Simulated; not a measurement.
# C2H4ClNOSi: the cost of one run

Computed with an electronic-structure code, Gaussian basis. Level: the settings change from run to run.

### 1 The relaxed structure

The geometry comes from an earlier relaxation with PBE0-D4 in a triple-zeta def2 set; it is a stationary point, not always the lowest conformer.

10 atoms, charge 0, spin multiplicity 1.

Atoms are counted from 1 here; the program's logs count them from 0.

Bond lengths: C1–O2 1.418 Å, C1–H7 1.089 Å, C1–H8 1.093 Å, C1–H9 1.094 Å, O2–Si3 1.611 Å, Si3–Cl4 2.037 Å, Si3–C5 1.852 Å, Si3–H10 1.467 Å, C5–N6 1.152 Å. Angles: O2–C1–H7 107.6°, O2–C1–H8 110.7°, O2–C1–H9 111.0°, H7–C1–H8 109.2°, H7–C1–H9 109.1°, H8–C1–H9 109.3°, C1–O2–Si3 126.3°, O2–Si3–Cl4 112.8°, O2–Si3–C5 108.9°, O2–Si3–H10 108.8°, Cl4–Si3–C5 105.5°, Cl4–Si3–H10 110.6°, C5–Si3–H10 110.3°, Si3–C5–N6 178.1°.

### 2 PBE0-DH/def2-SVPD

This run has a point charge of 2.00 e beside it.

Input file in.yaml:

```yaml
crystal:
  periodic: [false, false, false]
  atoms:
    - {symbol: C, position_ang: [-0.375813, -1.182631, 0.988676]}
    - {symbol: O, position_ang: [0.765695, -0.626733, 0.356942]}
    - {symbol: Si, position_ang: [0.762371, 0.443249, -0.847730]}
    - {symbol: Cl, position_ang: [-0.143168, -0.265733, -2.528670]}
    - {symbol: C, position_ang: [-0.230977, 1.919689, -0.335906]}
    - {symbol: N, position_ang: [-0.846905, 2.826222, 0.017933]}
    - {symbol: H, position_ang: [-0.027666, -1.789958, 1.823321]}
    - {symbol: H, position_ang: [-0.932448, -1.815210, 0.292627]}
    - {symbol: H, position_ang: [-1.034751, -0.396774, 1.368888]}
    - {symbol: H, position_ang: [2.146663, 0.836579, -1.133279]}
basis:
  gaussian: {orbitals: def2-SVPD, point_charges: [{charge: 2.00, position_ang: [6.743, 0.225, -0.581]}]}
hamiltonian: {xc: {name: PBE0-DH}}
output: {forces: true}
```

The run is started by

```bash
dft run in.yaml --threads 4 --pin off --events-out ev --progress --plain --max-ram 10444MiB
```

What time and memory should one allow on 4 threads of Arm Neoverse V1, shared host?

About 10 s, with a peak of 0.62 GiB.
